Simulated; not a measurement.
# Ta: one candidate structure, part 2 of 3

Aim: relax Ta from this start, alpha-boron type (R-3m, No. 166), and see where it ends.

DFT PBEsol, scalar-relativistic, plane waves, PAW. Earlier steps stand in the parts before.

## (4) Rough relaxation on the coarse mesh

input.yaml reads:

```yaml
crystal:
  lattice:
    - [2.7763178223, 1.6029078421, 9.56467205]
    - [-2.7763178223, 1.6029078421, 9.56467205]
    - [0.0, -3.2058156842, 9.56467205]
  atoms:
    - { symbol: Ta, position: [0.0478738386, 0.546484263, 0.0478738386] }
    - { symbol: Ta, position: [0.0478738386, 0.0478738386, 0.546484263] }
    - { symbol: Ta, position: [0.546484263, 0.0478738386, 0.0478738386] }
    - { symbol: Ta, position: [0.9521261614, 0.453515737, 0.9521261614] }
    - { symbol: Ta, position: [0.453515737, 0.9521261614, 0.9521261614] }
    - { symbol: Ta, position: [0.9521261614, 0.9521261614, 0.453515737] }
    - { symbol: Ta, position: [0.2094444272, 0.7019752332, 0.2094444272] }
    - { symbol: Ta, position: [0.2094444272, 0.2094444272, 0.7019752332] }
    - { symbol: Ta, position: [0.7019752332, 0.2094444272, 0.2094444272] }
    - { symbol: Ta, position: [0.7905555728, 0.2980247668, 0.7905555728] }
    - { symbol: Ta, position: [0.2980247668, 0.7905555728, 0.7905555728] }
    - { symbol: Ta, position: [0.7905555728, 0.7905555728, 0.2980247668] }
basis:
  ecutwfc: 420
kpoints:
  mp_grid: { grid: [6, 6, 6] }
hamiltonian:
  xc: pbesol
scf:
  occupations: { method: gaussian, width: 0.1 }
  lower_state_search: "off"
output:
  forces: true
  stress: true
  eigenvalues: true
relax:
  adjacent_minimum: "off"
  f_tol: 0.04
  max_steps: 70
  cell: { stress_tol: 0.4 }
```

The program printed:

```text
Warning: RAYON_NUM_THREADS=1 ignored (pool sized by the plan → 1); use --threads N
basis.fft_grid_basis auto: the FFT boxes are laid along the combinations [[1, 0, -1], [0, 1, -1], [0, 0, 1]] of the cell's own vectors, 5.553, 5.553 and 10.088 Å long. The dense box has 40×40×72 points. Along the cell's own vectors, as sized, it would have 72×72×72, 3.24 times as many. Of the 12 symmetry operations that the crystal satisfies within crystal.symmetry.tolerance (time reversal apart; of a slab, those that keep its plane) the dense box along the cell's own vectors carries 12, and the one as laid loses 8 of those. basis.fft_grid_basis: typed keeps the cell's own vectors: state it where this run's energies or levels are differenced outside the engine with another run's, or held beside a run that keeps those vectors.
Engine: dft, x86_64-unknown-linux-gnu
Pseudopotentials: kind: paw
Pseudopotential: Ta, paw, valence charge 13, recommended cutoff 420 eV (normal), Ta.paw
Functional definition: PBEsol
  exchange = pbesol_x
  correlation = pbesol_c
Crystal: 12 atoms, lattice volume = 255.387 Å³
Basis set: ecut = 420 eV, 5029 PW (Γ), FFT grids on a1−a3, a2−a3, a3, exchange–correlation on 80×80×144 points (8 copies of the dense FFT grid, shifted against one another)
Bands: 94, of which v1, the nominal top of the filled ones, is band 78 counted from 1 (77 counted from 0)
Symmetry: 12 space group operations
Space group: R-3m (ITA 166), of the structure as read, at distance tolerance 6.3e-5 Å
k-points: 32 of 216
Non-local potential: Ta, projectors of the file, l = 0: 3, l = 1: 2, l = 2: 2, l = 3: 1
PAW form: soft (Blöchl's): semilocal exchange-correlation on the pseudo side does not see the compensation charge
PAW frozen core: Ta, regenerated for the run's functional, and the local potential with it (the file was generated under x = pbe(κ = 0.804, μ = 0.2195149727645171), c = pbe(β = 0.06672455060314922))
PAW one-centre angular grid: Ta, 590 points (default); XC on 64 Gauss nodes
Initial density: superposition of atomic densities (neutral atoms: chi_scale 0, normalization atom), corrected by the library's trained network
Initial wavefunctions: pseudopotential atomic-orbital guess
Functional: x = pbesol(κ = 0.804, μ = 0.12345679012345678), c = pbesol(β = 0.046)
SCF iter   1: F=—  HF=-117664.375595 eV  |F-HF|=—  |Δ(HF+E_count)|=         —  Δρ=5.64e-3  dr2=2.69e-1  ethr=1.77e-3  ⟨swp⟩=7.6  Hψ=12930  notcnv=0
preconditioner: auto → Kerker (q_TF=auto, 2.513 Å⁻¹)  [metal: Δε(μ)=0.007 eV  Ē_g=3.601 eV  σ=0.100 eV  W_gap=0.04  n_scr=60 (ndim 8)  ℏωp=18.0 eV  f_vac=0.009  D(μ)=11.43/eV (n_scr^D=110)]
SCF iter   2: F=—  HF=-117664.362537 eV  |F-HF|=—  |Δ(HF+E_count)|=   1.31e-2  Δρ=2.98e-3  dr2=1.95e-2  ethr=1.72e-4  ⟨swp⟩=1.2  Hψ=3507  notcnv=0
SCF iter   3: F=—  HF=-117664.360687 eV  |F-HF|=—  |Δ(HF+E_count)|=   1.85e-3  Δρ=1.20e-3  dr2=4.79e-3  ethr=1.25e-5  ⟨swp⟩=2.1  Hψ=3359  notcnv=0
SCF iter   4: F=—  HF=-117664.360245 eV  |F-HF|=—  |Δ(HF+E_count)|=   4.42e-4  Δρ=2.22e-4  dr2=2.56e-4  ethr=3.07e-6  ⟨swp⟩=2.0  Hψ=3514  notcnv=0
SCF iter   5: F=—  HF=-117664.360220 eV  |F-HF|=—  |Δ(HF+E_count)|=   2.52e-5  Δρ=7.83e-5  dr2=7.78e-5  ethr=1.64e-7  ⟨swp⟩=2.0  Hψ=3653  notcnv=0
SCF iter   6: F=—  HF=-117664.360683 eV  |F-HF|=—  |Δ(HF+E_count)|=   4.63e-4  Δρ=2.50e-5  dr2=4.96e-6  ethr=4.99e-8  ⟨swp⟩=1.9  Hψ=3194  notcnv=0
SCF iter   7: F=—  HF=-117664.360683 eV  |F-HF|=—  |Δ(HF+E_count)|=   1.13e-7  Δρ=9.15e-6  dr2=8.94e-7  ethr=3.18e-9  ⟨swp⟩=2.0  Hψ=3661  notcnv=0
SCF iter   8: F=—  HF=-117664.360683 eV  |F-HF|=—  |Δ(HF+E_count)|=   8.50e-9  Δρ=3.52e-6  dr2=2.26e-7  ethr=5.73e-10  ⟨swp⟩=1.9  Hψ=3139  notcnv=0
SCF iter   9: F=-117664.360683 eV  HF=-117664.360683 eV  |F-HF|=6.39e-9  |Δ(HF+E_count)|=   5.75e-9  Δρ=8.99e-7  dr2=9.42e-9  ethr=6.41e-11  ⟨swp⟩=11.7  Hψ=10640  notcnv=0
SCF 1 converged in 9 iterations: F = -117664.360683 eV  dr2 = 9.42e-9
relax step   1: F+E_penalty+E_count = -117664.36068296 eV  Δ(F+E_penalty+E_count) = +0.000e0 eV  max|allowed force component| = 1.331e-1 eV/Å  Δτ_max = 0.0000 Å  P = +0.014 GPa  Ω = 255.387 Å³  (9 SCF iters, dr2 threshold 1.00e-7 eV, accepted)
Crystal: 12 atoms, lattice volume = 255.520 Å³
Basis set: ecut = 420 eV, 5017 PW (Γ), FFT grids on a1−a3, a2−a3, a3, exchange–correlation on 80×80×144 points (8 copies of the dense FFT grid, shifted against one another)
Initial density: handed on by an earlier stage of this run
Initial wavefunctions: those handed on with the density
iter 1 solved again at ethr=8.41e-5 eV; its pass at ethr=3.10e-3 eV (dr2=1.31e-1 eV) is discarded
SCF iter   1: F=—  HF=-117664.387334 eV  |F-HF|=—  |Δ(HF+E_count)|=         —  Δρ=4.04e-3  dr2=1.36e-1  ethr=8.41e-5  ⟨swp⟩=1.1  Hψ=14203  notcnv=0
preconditioner: auto → Kerker (q_TF=auto, 2.513 Å⁻¹)  [metal: Δε(μ)=0.005 eV  Ē_g=3.604 eV  σ=0.100 eV  W_gap=0.03  n_scr=60 (ndim 8)  ℏωp=18.0 eV  f_vac=0.010  D(μ)=11.78/eV (n_scr^D=110)]
SCF iter   2: F=—  HF=-117664.373266 eV  |F-HF|=—  |Δ(HF+E_count)|=   1.41e-2  Δρ=2.12e-3  dr2=1.99e-2  ethr=8.41e-5  ⟨swp⟩=1.2  Hψ=3016  notcnv=0
SCF iter   3: F=—  HF=-117664.368100 eV  |F-HF|=—  |Δ(HF+E_count)|=   5.17e-3  Δρ=6.52e-4  dr2=5.80e-3  ethr=1.28e-5  ⟨swp⟩=2.0  Hψ=3920  notcnv=0
SCF iter   4: F=—  HF=-117664.367497 eV  |F-HF|=—  |Δ(HF+E_count)|=   6.03e-4  Δρ=1.29e-4  dr2=5.81e-5  ethr=3.72e-6  ⟨swp⟩=1.9  Hψ=3235  notcnv=0
SCF iter   5: F=—  HF=-117664.367929 eV  |F-HF|=—  |Δ(HF+E_count)|=   4.32e-4  Δρ=3.55e-5  dr2=1.21e-5  ethr=3.72e-8  ⟨swp⟩=2.0  Hψ=3989  notcnv=0
SCF iter   6: F=-117664.367927 eV  HF=-117664.367928 eV  |F-HF|=4.11e-7  |Δ(HF+E_count)|=   7.86e-7  Δρ=9.27e-6  dr2=6.09e-7  ethr=7.69e-10  ⟨swp⟩=8.1  Hψ=14474  notcnv=0
SCF 2 converged in 6 iterations: F = -117664.367927 eV  dr2 = 6.09e-7
relax step   2: F+E_penalty+E_count = -117664.36792732 eV  Δ(F+E_penalty+E_count) = -7.244e-3 eV  max|allowed force component| = 2.242e-1 eV/Å  Δτ_max = 0.0200 Å  P = +0.301 GPa  Ω = 255.520 Å³  energy of the carried Pulay correction = -3.423e-5 eV  (6 SCF iters, dr2 threshold 1.20e-6 eV, accepted)
Crystal: 12 atoms, lattice volume = 255.888 Å³
Basis set: ecut = 420 eV, 5041 PW (Γ), FFT grids on a1−a3, a2−a3, a3, exchange–correlation on 80×80×144 points (8 copies of the dense FFT grid, shifted against one another)
iter 1 solved again at ethr=3.90e-5 eV; its pass at ethr=3.10e-3 eV (dr2=6.09e-2 eV) is discarded
SCF iter   1: F=—  HF=-117664.389692 eV  |F-HF|=—  |Δ(HF+E_count)|=         —  Δρ=2.16e-3  dr2=6.16e-2  ethr=3.90e-5  ⟨swp⟩=1.1  Hψ=13397  notcnv=0
preconditioner: auto → Kerker (q_TF=auto, 2.512 Å⁻¹)  [metal: Δε(μ)=0.016 eV  Ē_g=3.593 eV  σ=0.100 eV  W_gap=0.09  n_scr=60 (ndim 8)  ℏωp=18.0 eV  f_vac=0.010  D(μ)=11.45/eV (n_scr^D=110)]
SCF iter   2: F=—  HF=-117664.384794 eV  |F-HF|=—  |Δ(HF+E_count)|=   4.90e-3  Δρ=1.06e-3  dr2=6.76e-3  ethr=3.90e-5  ⟨swp⟩=1.0  Hψ=3009  notcnv=0
SCF iter   3: F=—  HF=-117664.383308 eV  |F-HF|=—  |Δ(HF+E_count)|=   1.49e-3  Δρ=3.74e-4  dr2=1.89e-3  ethr=4.33e-6  ⟨swp⟩=2.0  Hψ=3816  notcnv=0
SCF iter   4: F=—  HF=-117664.383066 eV  |F-HF|=—  |Δ(HF+E_count)|=   2.42e-4  Δρ=7.44e-5  dr2=2.07e-5  ethr=1.21e-6  ⟨swp⟩=2.0  Hψ=3875  notcnv=0
SCF iter   5: F=—  HF=-117664.383505 eV  |F-HF|=—  |Δ(HF+E_count)|=   4.39e-4  Δρ=2.33e-5  dr2=8.15e-6  ethr=1.33e-8  ⟨swp⟩=2.0  Hψ=4008  notcnv=0
SCF iter   6: F=-117664.383504 eV  HF=-117664.383504 eV  |F-HF|=2.22e-7  |Δ(HF+E_count)|=   3.95e-7  Δρ=5.61e-6  dr2=3.00e-7  ethr=7.69e-10  ⟨swp⟩=7.6  Hψ=13082  notcnv=0
the search or the solves at the SCF's close seem to have found levels that the self-consistency loop had missed (the run counts 1). By its estimate they hold under 1e-12 electrons; where the run keeps them, the occupations were computed again with them
SCF 3 converged in 6 iterations: F = -117664.383504 eV  dr2 = 3.00e-7
relax step   3: F+E_penalty+E_count = -117664.38350413 eV  Δ(F+E_penalty+E_count) = -1.558e-2 eV  max|allowed force component| = 2.641e-2 eV/Å  Δτ_max = 0.0142 Å  P = -0.148 GPa  Ω = 255.888 Å³  energy of the carried Pulay correction = -1.285e-4 eV  (6 SCF iters, dr2 threshold 1.20e-6 eV, accepted)
Initial wavefunctions: pseudopotential atomic-orbital guess (no wavefunctions were taken with the density)
iter 1 solved again at ethr=2.42e-7 eV; its pass at ethr=3.10e-3 eV (dr2=3.77e-4 eV) is discarded
SCF iter   1: F=—  HF=-117664.383181 eV  |F-HF|=—  |Δ(HF+E_count)|=         —  Δρ=1.20e-4  dr2=1.12e-6  ethr=2.42e-7  ⟨swp⟩=4.0  Hψ=20734  notcnv=0
preconditioner: auto → Kerker (q_TF=auto, 2.512 Å⁻¹)  [metal: Δε(μ)=0.012 eV  Ē_g=3.594 eV  σ=0.100 eV  W_gap=0.07  n_scr=60 (ndim 8)  ℏωp=18.0 eV  f_vac=0.010  D(μ)=11.48/eV (n_scr^D=110)]
SCF iter   2: F=—  HF=-117664.383664 eV  |F-HF|=—  |Δ(HF+E_count)|=   4.83e-4  Δρ=6.09e-5  dr2=2.66e-7  ethr=7.17e-10  ⟨swp⟩=2.7  Hψ=5499  notcnv=0
SCF iter   3: F=—  HF=-117664.383673 eV  |F-HF|=—  |Δ(HF+E_count)|=   9.75e-6  Δρ=5.61e-6  dr2=4.64e-8  ethr=1.70e-10  ⟨swp⟩=1.4  Hψ=3020  notcnv=0
SCF iter   4: F=-117664.383674 eV  HF=-117664.383674 eV  |F-HF|=1.31e-10  |Δ(HF+E_count)|=   6.85e-8  Δρ=1.21e-6  dr2=6.33e-9  ethr=4.92e-12  ⟨swp⟩=7.8  Hψ=11973  notcnv=0
SCF 4 converged in 4 iterations: F = -117664.383674 eV  dr2 = 6.33e-9
relax step   4: F+E_penalty+E_count = -117664.38367350 eV  Δ(F+E_penalty+E_count) = -1.694e-4 eV  max|allowed force component| = 2.645e-2 eV/Å  Δτ_max = 0.0000 Å  P = -0.147 GPa  Ω = 255.888 Å³  stress off target by 1.54e-1 GPa  SCF on the basis re-selected at this cell (its energy is not comparable with the rows above)  (4 SCF iters)
basis re-selected at this cell: Δ(F+E_penalty+E_count) = -1.694e-4 eV, ΔP = +0.001 GPa vs the last step (what re-selecting the basis moved, of the pressure what is left beyond the Pulay correction that the steps carried, after the strain that the cell walked since its last selection, with what the two solves' SCF thresholds leave and, on support functions, any second-order correction that the steps lacked; it is no measure of the basis error at this ecutwfc). This SCF's stress stands 1.54e-1 GPa from its target on what of the cell is left free (relax.cell.stress_tol is 4.00e-1 GPa) and its largest allowed force component is 2.64e-2 eV/Å (relax.f_tol is 4.00e-2 eV/Å): within both
SCF converged after 4 iterations
Free energy (F): -117664.383674 eV
Harris-Foulkes:  -117664.383674 eV  (|F-HF|=1.31e-10)
Internal energy: -117664.326296 eV  (E = F + TS)
E sigma→0 (E₀):  -117664.354985 eV
Entropy (-TS):   -0.057377 eV (-4.781 meV/atom)
Fermi energy:    15.194460 eV
--- Per-component energies (eV) ---
  E_band       = -1817.659054
  E_kinetic    = 4385.851988
  E_local      = -9460.969274  (includes V_loc(G=0)·N_el)
  E_nonlocal   = 224.438777
  E_hartree    = 3423.141415
  E_xc         = -2592.825273
  E_vxc        = -2431.713502  (∫ρ·V_xc dr)
  E_paw        = -99271.747771  (= ΣΔE_a)
  E_vpaw       = -1381.554929  (= ΣTr[D̂ρ^β])
  E_aug_tail   = 0.001783  (compensation charges beyond the density's cutoff)
  E_ewald      = -14374.781700
  E_core_change = 2.563758  (= ΣΔE_core)
  E_smearing   = -0.057377  (= −TS)
  E_closure    = -0.000000  (closes the sum)
  Σ components = -117664.383674   (vs F -117664.383674, Δ=0.00e0)
--- Forces (eV/Å), atoms counted from 1 ---
  atom   1  Ta    -0.02290220     0.01322259     0.00215411
  atom   2  Ta     0.00000000    -0.02644518     0.00215411
  atom   3  Ta     0.02290220     0.01322259     0.00215411
  atom   4  Ta     0.02290220    -0.01322259    -0.00215411
  atom   5  Ta    -0.02290220    -0.01322259    -0.00215411
  atom   6  Ta    -0.00000000     0.02644518    -0.00215411
  atom   7  Ta    -0.01029562     0.00594418     0.00769043
  atom   8  Ta    -0.00000000    -0.01188836     0.00769043
  atom   9  Ta     0.01029562     0.00594418     0.00769043
  atom  10  Ta     0.01029562    -0.00594418    -0.00769043
  atom  11  Ta    -0.01029562    -0.00594418    -0.00769043
  atom  12  Ta     0.00000000     0.01188836    -0.00769043
  max |Σ_I F_I| component: 9.83e-18 eV/Å
--- Stress (GPa, compression-positive) ---
       -0.143605      -0.000000       0.000000
       -0.000000      -0.143605       0.000000
        0.000000       0.000000      -0.154368
  P = ⅓ Tr σ = -0.1472 GPa (-1.472 kbar)
--- Band table (eV; the first three rows and the last of 32) ---
  k-point 0: bands = ["-52.2740", "-52.2218", "-52.1624", "-52.1624", "-52.1199", "-52.1135", "-52.1135", "-52.0596", "-52.0067", "-52.0067", "-51.9786", "-51.9786", "-19.5965", "-19.5955", "-19.4417", "-19.3775", "-19.3285", "-19.2908", "-19.2908", "-19.2221", "-19.2221", "-19.0710", "-19.0710", "-19.0064", "-19.0064", "-18.7877", "-18.7877", "-18.7703", "-18.7185", "-18.6771", "-18.6771", "-18.5348", "-18.4388", "-18.2940", "-18.2940", "-18.2909", "-18.2273", "-18.2273", "-18.1965", "-18.1965", "-18.1418", "-18.1341", "-18.1341", "-18.1309", "-18.0711", "-18.0711", "-18.0472", "-18.0472", "7.7847", "9.5350", "9.7395", "10.8643", "11.2256", "11.3061", "11.4256", "11.8232", "11.8232", "11.9025", "11.9025", "12.4851", "12.4851", "12.4900", "12.7411", "12.7670", "13.1247", "13.1247", "13.5204", "13.5204", "13.6275", "13.8060", "13.8060", "14.3491", "14.3651", "14.3651", "14.4613", "14.4613", "14.4697", "15.3621", "15.3621", "15.6997", "16.7861", "16.7861", "17.0836", "17.5869", "17.6766", "17.8546", "17.8546", "17.8592", "18.0389", "18.0830", "18.0830", "18.2079", "18.2079", "18.6470"]
  k-point 1: bands = ["-52.2673", "-52.2155", "-52.1690", "-52.1624", "-52.1227", "-52.1135", "-52.1106", "-52.0561", "-52.0131", "-52.0067", "-51.9825", "-51.9785", "-19.5448", "-19.5342", "-19.3976", "-19.3364", "-19.2889", "-19.2681", "-19.2674", "-19.2156", "-19.1804", "-19.0620", "-19.0415", "-19.0127", "-18.9510", "-18.8391", "-18.7834", "-18.7594", "-18.7031", "-18.6849", "-18.6400", "-18.5540", "-18.4710", "-18.3659", "-18.3258", "-18.2850", "-18.2563", "-18.2518", "-18.2425", "-18.2109", "-18.2036", "-18.1658", "-18.1470", "-18.1286", "-18.1269", "-18.1030", "-18.0885", "-18.0492", "8.0627", "9.7140", "10.0552", "11.0598", "11.3837", "11.5057", "11.6124", "11.7492", "11.9312", "11.9720", "12.0645", "12.5508", "12.6708", "12.7486", "12.7570", "12.9402", "13.1412", "13.3575", "13.3701", "13.6069", "13.6737", "13.8435", "13.9923", "14.1828", "14.3035", "14.4223", "14.5174", "14.6128", "14.7412", "14.9940", "15.4152", "15.9776", "16.1677", "16.5945", "16.6273", "17.0014", "17.0954", "17.2213", "17.3120", "17.4665", "17.6884", "17.7821", "17.8267", "18.1737", "18.1858", "18.3757"]
  k-point 2: bands = ["-52.2500", "-52.1990", "-52.1860", "-52.1625", "-52.1396", "-52.1136", "-52.0928", "-52.0520", "-52.0251", "-52.0068", "-51.9929", "-51.9783", "-19.4440", "-19.4015", "-19.3310", "-19.2507", "-19.2278", "-19.2199", "-19.1695", "-19.1515", "-19.0714", "-19.0129", "-18.9690", "-18.9519", "-18.8761", "-18.8182", "-18.7800", "-18.7544", "-18.7181", "-18.7013", "-18.6164", "-18.6032", "-18.5388", "-18.4986", "-18.4766", "-18.4288", "-18.3889", "-18.3461", "-18.3414", "-18.2652", "-18.2551", "-18.2190", "-18.2153", "-18.1890", "-18.1194", "-18.1101", "-18.1019", "-18.0626", "8.8050", "10.2154", "10.6338", "11.1503", "11.5659", "11.6685", "11.9060", "12.2693", "12.3243", "12.3512", "12.4326", "12.7122", "12.7594", "12.9844", "13.1229", "13.3594", "13.4335", "13.5535", "13.5968", "13.6287", "13.9761", "13.9789", "14.0750", "14.2765", "14.4141", "14.5772", "14.5927", "14.6749", "14.9376", "14.9967", "15.0213", "15.3673", "15.8375", "15.8535", "16.0604", "16.2325", "16.3375", "16.5044", "16.5631", "16.9739", "17.0133", "17.1967", "17.5026", "17.5491", "17.5998", "17.6786"]
  k-point 31: bands = ["-52.2711", "-52.2272", "-52.1628", "-52.1628", "-52.1148", "-52.1128", "-52.1128", "-52.0621", "-52.0078", "-52.0078", "-51.9779", "-51.9779", "-19.6063", "-19.5787", "-19.4622", "-19.3797", "-19.2059", "-19.2059", "-19.1813", "-19.1813", "-19.1669", "-19.1669", "-19.1538", "-19.1440", "-19.0876", "-19.0876", "-18.8579", "-18.8579", "-18.4984", "-18.4931", "-18.4432", "-18.4432", "-18.3953", "-18.3953", "-18.3416", "-18.3042", "-18.2620", "-18.2281", "-18.2281", "-18.1909", "-18.1909", "-18.1419", "-18.1417", "-18.1417", "-18.0719", "-18.0719", "-18.0548", "-18.0548", "8.2536", "8.4439", "10.6625", "10.8505", "11.0635", "11.2959", "11.4758", "11.8955", "11.8955", "12.0288", "12.2542", "12.3814", "12.3814", "12.4222", "12.4222", "12.7213", "12.7213", "12.9955", "13.1092", "13.1092", "13.3107", "13.3107", "14.0303", "14.2246", "14.2246", "14.6571", "15.5005", "15.5005", "15.7400", "16.0832", "16.0904", "16.2087", "16.2087", "16.5149", "16.5149", "16.5951", "16.7496", "16.8798", "17.6933", "17.6933", "17.8107", "17.8107", "17.8852", "17.8852", "18.4700", "18.4700"]
--- Relaxed structure (3 steps of the walk, 3 accepted, 1 SCFs on fresh bases) ---
  F+E_penalty+E_count = -117664.38367350 eV   max|allowed force component| = 2.645e-2 eV/Å   (the final SCF, on the basis selected at the relaxed cell)
  cell:  # Å, volume = 255.8879 Å³
    - [2.7930714316235603, 1.6125805429137166, 9.468800876660701]
    - [-2.7930714316235603, 1.6125805429137166, 9.468800876660701]
    - [1.7787664386817261e-34, -3.2251610858274318, 9.468800876660701]
  atoms:
    - { symbol: Ta, position: [0.04897555010723331, 0.5446869642541305, 0.048975550107233284] }
    - { symbol: Ta, position: [0.04897555010723326, 0.04897555010723326, 0.5446869642541307] }
    - { symbol: Ta, position: [0.5446869642541305, 0.04897555010723331, 0.048975550107233284] }
    - { symbol: Ta, position: [0.9510244498927667, 0.45531303574586934, 0.9510244498927668] }
    - { symbol: Ta, position: [0.45531303574586934, 0.9510244498927667, 0.9510244498927668] }
    - { symbol: Ta, position: [0.9510244498927667, 0.9510244498927667, 0.4553130357458695] }
    - { symbol: Ta, position: [0.20951608293868051, 0.7024541412243872, 0.20951608293868054] }
    - { symbol: Ta, position: [0.2095160829386805, 0.2095160829386805, 0.7024541412243872] }
    - { symbol: Ta, position: [0.7024541412243872, 0.20951608293868051, 0.20951608293868054] }
    - { symbol: Ta, position: [0.7904839170613195, 0.2975458587756128, 0.7904839170613197] }
    - { symbol: Ta, position: [0.2975458587756128, 0.7904839170613195, 0.7904839170613197] }
    - { symbol: Ta, position: [0.7904839170613195, 0.7904839170613195, 0.297545858775613] }
```

Run time: 81 s. Hardware: 1 thread of an x86-64 CPU, shared host; peak memory 0.85 GiB.

Relaxation path:

| step | E - E(step 1) (eV/cell) | largest force component (eV/Å) | pressure (GPa) | volume (Å³) |
| --- | --- | --- | --- | --- |
| 1 | 0.0000 | 0.1331 | 0.01 | 255.39 |
| 2 | -0.0072 | 0.2242 | 0.30 | 255.52 |
| 3 | -0.0228 | 0.0264 | -0.15 | 255.89 |
| 4 | -0.0230 | 0.0264 | -0.15 | 255.89 |

Step 1 is the start. Step 4 repeats the geometry before it on a plane-wave basis chosen anew for that cell, so its energy need not be comparable with the rows above.

Lengths and angles in the start's conventional setting:

|  | before | after | change |
| --- | --- | --- | --- |
| a (Å) | 5.553 | 5.586 | +0.6 % |
| b (Å) | 5.553 | 5.586 | +0.6 % |
| c (Å) | 28.694 | 28.406 | -1.0 % |
| volume (Å³/atom) | 21.28 | 21.32 | +0.2 % |
| shortest distance (Å) | 2.721 | 2.701 | -0.7 % |
| space group (0.01 Å) | R-3m | R-3m | same |

The run keeps the 12 symmetry operations of the start, so it could not have lowered the symmetry.

(Part 2 of 3 ends here.)
